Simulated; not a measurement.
# A two-dimensional sheet of WSe₂ of the 1T type: thickness against lattice constant, part 2 of 2

A grid of calculations on a two-dimensional sheet of WSe₂ of the 1T type (3 atoms in the cell), to see where the energy is lowest and how it rises around there.

DFT PBE+D3(BJ), scalar-relativistic, plane waves, PAW. Earlier steps stand in the parts before.

**8. The run at (3.201 Å, 3.478 Å)**

input.yaml

```yaml
crystal:
  lattice:
    - [3.201, 0.0, 0.0]
    - [-1.6005, 2.7721473175, 0.0]
    - [0.0, 0.0, 32.0]
  atoms:
    - { symbol: W, position: [0.0, 0.0, 0.5] }
    - { symbol: Se, position: [0.3333333333, 0.6666666667, 0.55434375] }
    - { symbol: Se, position: [0.6666666667, 0.3333333333, 0.44565625] }
  periodic: [true, true, false]
basis:
  ecutwfc: 420
kpoints:
  mp_grid: { grid: [15, 15, 1] }
hamiltonian:
  xc: pbe
  pseudopotentials: { kind: paw, paw: { folder: soft_1 } }
  dispersion: d3bj
scf:
  occupations: { method: gaussian, width: 0.1 }
output:
  forces: true
  stress: true
  eigenvalues: true
  write_density: true
  write_potential: true
  elf: true
  volumetric_format: npy
```

The run is started by

```sh
$ dft run input.yaml --threads 1 --pin off --max-ram 3072MiB --backend cpu --events-out ev --progress --plain --runs-dir out
```

Log:

```text
Warning: RAYON_NUM_THREADS=1 ignored (pool sized by the plan → 1); use --threads N
Engine: dft, aarch64-unknown-linux-gnu
Pseudopotentials: kind: paw
Pseudopotential: W, paw, valence charge 14, recommended cutoff 420 eV (normal), <dir>
Pseudopotential: Se, paw, valence charge 16, recommended cutoff 420 eV (normal), <dir>
Functional definition: PBE
  parameter kappa = 0.804
  parameter beta = 0.06672455060314922
  exchange = pbe_x(kappa = kappa, mu = beta*pi^2/3)
  correlation = pbe_c(beta = beta)
Crystal: 3 atoms, lattice volume = 283.957 Å³
Basis set: ecut = 420 eV, 5615 PW (Γ), exchange–correlation on 48×48×432 points (8 copies of the dense FFT grid, shifted against one another)
Bands: 28, of which v1, the nominal top of the filled ones, is band 23 counted from 1 (22 counted from 0)
Symmetry: 12 space group operations
Space group: P-3m1 (ITA 164), of the structure as read, at distance tolerance 6.6e-5 Å
k-points: 27 of 225
Non-local potential: W, projectors of the file, l = 0: 3, l = 1: 2, l = 2: 2, l = 3: 1
Non-local potential: Se, projectors of the file, l = 0: 2, l = 1: 2, l = 2: 3, l = 3: 1
PAW form: soft (Blöchl's): semilocal exchange-correlation on the pseudo side does not see the compensation charge
PAW one-centre angular grid: W, 590 points (default); XC on 64 Gauss nodes
PAW one-centre angular grid: Se, 590 points (default); XC on 64 Gauss nodes
Initial density: superposition of atomic densities (neutral atoms: chi_scale 0, normalization atom)
Initial wavefunctions: pseudopotential atomic-orbital guess
Functional: x = pbe(κ = 0.804, μ = 0.2195149727645171), c = pbe(β = 0.06672455060314922)
iter 1 solved again at ethr=2.50e-3 eV; its pass at ethr=3.10e-3 eV (dr2=1.15e0 eV) is discarded
SCF iter   1: F=—  HF=-21326.301179 eV  |F-HF|=—  |Δ(HF+E_count)|=         —  Δρ=1.44e-2  dr2=1.15e0  ethr=2.50e-3  ⟨swp⟩=1.4  Hψ=6393  notcnv=0
preconditioner: auto → LDOS  [insulator: Δε(μ)=0.144 eV  Ē_g=9.059 eV  σ=0.100 eV  W_gap=0.58  n_scr=20 (ndim 8)  ℏωp=9.3 eV  f_vac=0.767  D(μ)=0.90/eV (n_scr^D=6)  ε∞_Penn≈2.1  β→1.0]
SCF iter   2: F=—  HF=-21326.188577 eV  |F-HF|=—  |Δ(HF+E_count)|=   1.13e-1  Δρ=8.74e-3  dr2=9.37e-1  ethr=2.50e-3  ⟨swp⟩=6.4  Hψ=2275  notcnv=0  defer=6
SCF iter   3: F=—  HF=-21326.000309 eV  |F-HF|=—  |Δ(HF+E_count)|=   1.88e-1  Δρ=1.66e-3  dr2=2.39e-2  ethr=2.04e-3  ⟨swp⟩=4.2  Hψ=1566  notcnv=0  defer=15
SCF iter   4: F=—  HF=-21325.997669 eV  |F-HF|=—  |Δ(HF+E_count)|=   2.64e-3  Δρ=6.81e-4  dr2=1.93e-3  ethr=5.19e-5  ⟨swp⟩=3.4  Hψ=1473  notcnv=0  defer=16
SCF iter   5: F=—  HF=-21325.997265 eV  |F-HF|=—  |Δ(HF+E_count)|=   4.05e-4  Δρ=1.63e-4  dr2=3.65e-5  ethr=4.19e-6  ⟨swp⟩=3.5  Hψ=1307  notcnv=0  defer=16
SCF iter   6: F=—  HF=-21325.997321 eV  |F-HF|=—  |Δ(HF+E_count)|=   5.65e-5  Δρ=3.64e-5  dr2=3.63e-6  ethr=7.94e-8  ⟨swp⟩=3.9  Hψ=1806  notcnv=0  defer=16
SCF iter   7: F=—  HF=-21325.997323 eV  |F-HF|=—  |Δ(HF+E_count)|=   2.23e-6  Δρ=8.73e-6  dr2=2.92e-7  ethr=7.88e-9  ⟨swp⟩=3.4  Hψ=1625  notcnv=0  defer=16
SCF iter   8: F=-21325.997323 eV  HF=-21325.997323 eV  |F-HF|=2.26e-8  |Δ(HF+E_count)|=   1.44e-7  Δρ=2.76e-6  dr2=2.11e-8  ethr=2.17e-10  ⟨swp⟩=25.7  Hψ=8445  notcnv=0
SCF 1 converged in 8 iterations: F = -21325.997323 eV  dr2 = 2.11e-8
WARN: The input density's exchange-correlation potential varies sharply where the density is thin. Do not read a vacuum level from v_tot or v_xc, or from such a field of the output density. On a cell that repeats whose density bears no net charge and no dipole along the vacuum's axis use v_es (v_loc + v_h of the components); under efield.dipole_correction with no amplitude use v_es + v_field, which holds any external_charges[].barrier, or the levels of the report's work_function block, which leave it out; under a non-zero efield.amplitude the vacuum is tilted and has no level; on a cell that repeats and bears such a dipole with no correction it is tilted too, and efield.dipole_correction with no amplitude gives each side of its ramp a level where efield: is served; in a cell that repeats whose density bears a net charge (total_charge, or a fill off its count) it is curved and has none; of a slab under crystal.periodic whose density bears no net charge use v_es, which has a level on each side, short of where the two are joined; of another it falls or rises all the way out and has none; of a slab beside external_charges read slab_vacuum_level instead, which it has where they leave it neutral. The grid or the basis barely resolves most such structure, and the values can differ between equally converged runs; as a rule a tighter scf.convergence.dr2_threshold does not remove it. Where the density itself ripples (under the LDA too) a higher basis.ecutwfc lessens it. The files hold the spikes' plane waves up to the density's cutoff. Files: v_tot and the like, and their columns of v_z.tsv (output.write_potential); v_xc and the like, and their columns of v_comp_z.tsv (output.write_potential_components); where files of the output density stand in their place, no point of their own thin density is over the threshold below, and this is of outcome.potential() and, of a run that writes arrays (npy), the arrays of these names. Measured: with its Gaussian average of σ = 0.25 Å subtracted twice, the exchange-correlation potential is over 0.1 eV at 6 of the grid points where the equally averaged density (valence and model cores) is under 1e-3 e/Å³, and 0.127 eV at the most among them, at an averaged density of -2.5e-9 e/Å³ (the average of a rippling density can be negative). See output.write_potential in the manual, Limitations
SCF converged after 8 iterations
Free energy (F): -21325.997323 eV
Harris-Foulkes:  -21325.997323 eV  (|F-HF|=2.26e-8)
Internal energy: -21325.992849 eV  (E = F + TS)
E sigma→0 (E₀):  -21325.995086 eV
Entropy (-TS):   -0.004475 eV (-1.492 meV/atom)
Fermi energy:    -4.342033 eV
--- Per-component energies (eV) ---
  E_band       = -1658.163058
  E_kinetic    = 646.215176
  E_local      = -140213.004238  (includes V_loc(G=0)·N_el)
  E_nonlocal   = -733.548295
  E_hartree    = 69796.964058
  E_xc         = -439.031879
  E_vxc        = -413.705227  (∫ρ·V_xc dr)
  E_paw        = -12837.744001  (= ΣΔE_a)
  E_vpaw       = -538.033224  (= ΣTr[D̂ρ^β])
  E_aug_tail   = -0.000580  (compensation charges beyond the density's cutoff)
  E_ewald      = 62455.213036
  E_disp       = -1.056126  (pairwise vdW)
  E_smearing   = -0.004475  (= −TS)
  E_closure    = -0.000000  (closes the sum)
  Σ components = -21325.997323   (vs F -21325.997323, Δ=0.00e0)
--- Forces (eV/Å), atoms counted from 1 ---
  atom   1  W      0.00000000    -0.00000000     0.00000000
  atom   2  Se     0.00000000    -0.00000000     0.31420761
  atom   3  Se    -0.00000000     0.00000000    -0.31420761
  max |Σ_I F_I| component: 6.94e-18 eV/Å
--- 2D stress c σ (N/m, compression-positive) ---
        2.486801       0.000000       0.000000
        0.000000       2.486801       0.000000
        0.000000       0.000000       0.000000
  P = ½ c Tr σ = 2.4868 N/m
--- Band table (eV; the first three rows and the last of 27) ---
  k-point 0: bands = ["-79.0065", "-52.6919", "-52.6919", "-52.6915", "-52.6915", "-52.6595", "-52.6595", "-52.6593", "-52.6593", "-52.6465", "-52.6462", "-43.2525", "-43.1321", "-43.1321", "-20.0794", "-18.9784", "-11.5822", "-7.8584", "-7.4881", "-7.4881", "-5.8945", "-4.8583", "-4.8583", "-3.7230", "-3.7230", "-0.7073", "-0.6523", "-0.6523"]
  k-point 1: bands = ["-79.0058", "-52.6919", "-52.6916", "-52.6915", "-52.6912", "-52.6596", "-52.6596", "-52.6594", "-52.6593", "-52.6464", "-52.6461", "-43.2498", "-43.1456", "-43.1352", "-20.0028", "-18.9400", "-11.4796", "-8.2352", "-7.4423", "-7.2279", "-5.9213", "-5.1913", "-5.0953", "-3.8246", "-3.5307", "-1.0553 (-1.0553°)", "-0.7054", "-0.5639"]
  k-point 2: bands = ["-79.0040", "-52.6918", "-52.6916", "-52.6909", "-52.6905", "-52.6600", "-52.6598", "-52.6597", "-52.6593", "-52.6460", "-52.6457", "-43.2422", "-43.1838", "-43.1441", "-19.7784", "-18.8279", "-11.1827", "-8.7729", "-7.3383", "-7.0931", "-6.3878", "-5.6312", "-5.4997", "-3.9485", "-3.2507", "-1.6902", "-0.7932", "-0.2455"]
  k-point 26: bands = ["-78.9894", "-52.6893", "-52.6881", "-52.6879", "-52.6879", "-52.6618", "-52.6615", "-52.6615", "-52.6603", "-52.6430", "-52.6430", "-43.3455", "-43.3455", "-43.1822", "-17.4787", "-17.4787", "-10.4902", "-10.1659", "-10.1659", "-8.6140", "-8.3653", "-8.3653", "-3.9579", "-3.9579", "-3.0291", "-0.8459", "-0.8459", "0.4941"]
  ° read free of the cell's end (the report's vacuum.weakly_bound_levels)
```

It took 20 s on 1 thread of Arm Neoverse V1, shared host; peak memory 0.53 GiB.

From the log: work function 4.34 eV.

Plane-averaged electrostatic potential energy of an electron across the slab, counted from the Fermi level:

(z (Å), V (eV)): (8.30, 4.34), (8.59, 4.34), (8.89, 4.34), (9.19, 4.34), (9.48, 4.34), (9.78, 4.34), (10.07, 4.34), (10.37, 4.34), (10.67, 4.34), (11.26, 4.33), (11.56, 4.32), (11.85, 4.30), (12.15, 4.23), (12.44, 4.09), (12.74, 3.73), (13.04, 2.86), (13.33, 0.63), (13.63, -3.15), (13.93, -4.46), (14.22, -4.22), (14.52, -5.04), (14.81, -6.01), (15.11, -6.33), (15.41, -9.95), (15.70, -13.96), (16.30, -13.96), (16.59, -9.95), (16.89, -6.33), (17.19, -6.01), (17.48, -5.04), (17.78, -4.22), (18.07, -4.46), (18.37, -3.15), (18.67, 0.63), (18.96, 2.86), (19.26, 3.73), (19.56, 4.09), (19.85, 4.23), (20.15, 4.30), (20.44, 4.32), (20.74, 4.33), (21.33, 4.34), (21.63, 4.34), (21.93, 4.34), (22.22, 4.34), (22.52, 4.34), (22.81, 4.34), (23.11, 4.34), (23.41, 4.34), (23.70, 4.34)

Density in a lattice plane of the grid's cell (edges 3.20 and 32.00 Å, at 0.000 of the third edge), which holds W.

Ten even steps from '0' (0.00 e/Å³) to '9' (4.95 e/Å³):
```
000000
000000
000000
000000
000000
000000
000000
000000
000100
981018
000100
000000
000000
000000
000000
000000
000000
000000
000000
000000
```
Columns run along the first of these edges and rows up along the second, over one cell in 6 and 20 even steps from the bottom left corner. Atoms in the plane (fractional): W at (0.00, 0.50).

ELF in the same plane.

Ten even steps from '0' (0.00) to '9' (0.70):
```
000000
000000
000000
000000
000000
000000
000000
003630
259995
093539
259995
003630
000000
000000
000000
000000
000000
000000
000000
000000
```
Columns run along the first of these edges and rows up along the second, over one cell in 6 and 20 even steps from the bottom left corner. Atoms in the plane (fractional): W at (0.00, 0.50).

Both are smooth fields of the valence electrons: close to the nuclei they are not physical.

The highest ELF values outside the cores: 0.89 beside Se, off the lines to its neighbours, 1.1 Å from Se; 0.77 on the Se–W line, 0.9 Å from Se.

**9. Grid point (3.287 Å, 3.358 Å)**

input.yaml

```yaml
crystal:
  lattice:
    - [3.287, 0.0, 0.0]
    - [-1.6435, 2.8466255022, 0.0]
    - [0.0, 0.0, 32.0]
  atoms:
    - { symbol: W, position: [0.0, 0.0, 0.5] }
    - { symbol: Se, position: [0.3333333333, 0.6666666667, 0.55246875] }
    - { symbol: Se, position: [0.6666666667, 0.3333333333, 0.44753125] }
  periodic: [true, true, false]
basis:
  ecutwfc: 420
kpoints:
  mp_grid: { grid: [15, 15, 1] }
hamiltonian:
  xc: pbe
  pseudopotentials: { kind: paw, paw: { folder: soft_1 } }
  dispersion: d3bj
scf:
  occupations: { method: gaussian, width: 0.1 }
output:
  forces: true
  stress: true
  eigenvalues: true
```

The run is started by

```sh
$ dft run input.yaml --threads 1 --pin off --max-ram 3072MiB --backend cpu --events-out ev --progress --plain --runs-dir out
```

Log (excerpt; [...] marks lines left out):

```text
Warning: RAYON_NUM_THREADS=1 ignored (pool sized by the plan → 1); use --threads N
[...]
[... 4 set-up lines as earlier in the session ...]
[...]
Crystal: 3 atoms, lattice volume = 299.419 Å³
Basis set: ecut = 420 eV, 5951 PW (Γ), exchange–correlation on 48×48×432 points (8 copies of the dense FFT grid, shifted against one another)
Bands: 28, of which v1, the nominal top of the filled ones, is band 23 counted from 1 (22 counted from 0)
[... 1 set-up line as earlier in the session ...]
Space group: P-3m1 (ITA 164), of the structure as read, at distance tolerance 6.7e-5 Å
k-points: 27 of 225
[...]
SCF iter   1: F=—  HF=-21326.253444 eV  |F-HF|=—  |Δ(HF+E_count)|=         —  Δρ=1.47e-2  dr2=9.46e-1  ethr=2.06e-3  ⟨swp⟩=1.6  Hψ=6260  notcnv=0
[...]
SCF iter   8: F=-21325.981712 eV  HF=-21325.981712 eV  |F-HF|=9.98e-9  |Δ(HF+E_count)|=   1.21e-7  Δρ=1.33e-6  dr2=5.10e-9  ethr=2.17e-10  ⟨swp⟩=15.7  Hψ=4779  notcnv=0
[...]
SCF converged after 8 iterations
Free energy (F): -21325.981712 eV
[...]
E sigma→0 (E₀):  -21325.977719 eV
Entropy (-TS):   -0.007986 eV (-2.662 meV/atom)
Fermi energy:    -4.264912 eV
[...]
--- Forces (eV/Å), atoms counted from 1 ---
  atom   1  W      0.00000000     0.00000000     0.00000000
  atom   2  Se     0.00000000    -0.00000000     0.58389250
  atom   3  Se    -0.00000000     0.00000000    -0.58389250
[...]
--- 2D stress c σ (N/m, compression-positive) ---
        0.394605      -0.000000       0.000000
        0.000000       0.394605       0.000000
        0.000000       0.000000       0.000000
  P = ½ c Tr σ = 0.3946 N/m
--- Band table (eV; the first three rows and the last of 27) ---
[...]
  ° read free of the cell's end (the report's vacuum.weakly_bound_levels)
```

Wall time 15 s (1 thread of Arm Neoverse V1, shared host); peak memory 0.55 GiB.

From the log: work function 4.26 eV.

**10. Grid point (3.330 Å, 3.418 Å)**

input.yaml

```yaml
crystal:
  lattice:
    - [3.33, 0.0, 0.0]
    - [-1.665, 2.8838645946, 0.0]
    - [0.0, 0.0, 32.0]
  atoms:
    - { symbol: W, position: [0.0, 0.0, 0.5] }
    - { symbol: Se, position: [0.3333333333, 0.6666666667, 0.55340625] }
    - { symbol: Se, position: [0.6666666667, 0.3333333333, 0.44659375] }
  periodic: [true, true, false]
basis:
  ecutwfc: 420
kpoints:
  mp_grid: { grid: [15, 15, 1] }
hamiltonian:
  xc: pbe
  pseudopotentials: { kind: paw, paw: { folder: soft_1 } }
  dispersion: d3bj
scf:
  occupations: { method: gaussian, width: 0.1 }
output:
  forces: true
  stress: true
  eigenvalues: true
```

The run is started by

```sh
$ dft run input.yaml --threads 1 --pin off --max-ram 3072MiB --backend cpu --events-out ev --progress --plain --runs-dir out
```

Log (excerpt; [...] marks lines left out):

```text
[...]
SCF converged after 8 iterations
Free energy (F): -21325.973139 eV
[...]
E sigma→0 (E₀):  -21325.968634 eV
Entropy (-TS):   -0.009009 eV (-3.003 meV/atom)
Fermi energy:    -4.314375 eV
[...]
--- Forces (eV/Å), atoms counted from 1 ---
  atom   1  W     -0.00000000    -0.00000000     0.00000000
  atom   2  Se    -0.00000000    -0.00000000    -0.19227953
  atom   3  Se     0.00000000     0.00000000     0.19227953
[...]
--- 2D stress c σ (N/m, compression-positive) ---
       -2.857475      -0.000000       0.000000
        0.000000      -2.857475       0.000000
        0.000000       0.000000       0.000000
  P = ½ c Tr σ = -2.8575 N/m
--- Band table (eV; the first three rows and the last of 27) ---
[...]
  ° read free of the cell's end (the report's vacuum.weakly_bound_levels)
```

It took 15 s on 1 thread of Arm Neoverse V1, shared host; peak memory 0.56 GiB.

From the log: work function 4.31 eV.

**11. Energy over the grid**

49 points were computed. Energies in meV/atom, from the lowest computed point:

| thickness: height of Se2 above Se3, all heights scaled alike (Å) ↓, lattice constant a of the sheet (both vectors scaled alike) (Å) → | 3.114 | 3.157 | 3.201 | 3.244 | 3.287 | 3.330 | 3.374 |
| --- | --- | --- | --- | --- | --- | --- | --- |
| 3.659 | 46 | 30 | 28 | 39 | 59 | 90 | 130 |
| 3.599 | 41 | 20 | 12 | 18 | 34 | 60 | 96 |
| 3.539 | 45 | 18 | 5 | 5 | 16 | 38 | 69 |
| 3.478 | 60 | 26 | 6 | 0 | 6 | 22 | 48 |
| 3.418 | 86 | 44 | 17 | 5 | 4 | 14 | 34 |
| 3.358 | 124 | 74 | 39 | 19 | 11 | 14 | 27 |
| 3.297 | 175 | 116 | 72 | 44 | 28 | 23 | 28 |

Geometry at the lowest point:

```xyz
3
Lattice="3.244 0.000 0.000 -1.622 2.809 0.000 0.000 0.000 32.000" Properties=species:S:1:pos:R:3 pbc="T T T"
W     0.000    0.000   16.000
Se    0.000    1.873   17.739
Se    1.622    0.936   14.261
```

The work function of the top face (eV) at each point:

| thickness: height of Se2 above Se3, all heights scaled alike (Å) ↓, lattice constant a of the sheet (both vectors scaled alike) (Å) → | 3.114 | 3.157 | 3.201 | 3.244 | 3.287 | 3.330 | 3.374 |
| --- | --- | --- | --- | --- | --- | --- | --- |
| 3.659 | 4.48 | 4.48 | 4.47 | 4.46 | 4.46 | 4.46 | 4.47 |
| 3.599 | 4.45 | 4.44 | 4.43 | 4.42 | 4.42 | 4.42 | 4.43 |
| 3.539 | 4.41 | 4.40 | 4.39 | 4.38 | 4.38 | 4.38 | 4.40 |
| 3.478 | 4.37 | 4.35 | 4.34 | 4.34 | 4.34 | 4.35 | 4.37 |
| 3.418 | 4.33 | 4.31 | 4.30 | 4.30 | 4.30 | 4.31 | 4.34 |
| 3.358 | 4.29 | 4.27 | 4.26 | 4.26 | 4.26 | 4.29 | 4.32 |
| 3.297 | 4.24 | 4.22 | 4.22 | 4.22 | 4.24 | 4.27 | 4.31 |

**12. Summary of results**

What follows sums up all 2 parts.

| quantity | value |
| --- | --- |
| lowest point | (3.244 Å, 3.478 Å) |
| highest computed point | (3.114 Å, 3.297 Å), 175 meV/atom above the lowest |
| lowest point against the relaxed sheet | +0.000 eV |
| work function of the top face (eV) | 4.22 at (3.201 Å, 3.297 Å) to 4.48 at (3.114 Å, 3.659 Å); 4.34 at the lowest point |
| time for all points | 13 min on 1 thread, shared host |

In words: The lowest computed point is at (3.244 Å, 3.478 Å). No other kind of well shows on this grid. The highest computed point, (3.114 Å, 3.297 Å), lies 175 meV/atom above the lowest. Round the minimum the valley is somewhat tilted: raising the first coordinate shifts the best value of the second coordinate downwards (coupling k₁₂/√(k₁₁k₂₂) about 0.6). Spin-orbit coupling is left out for W.
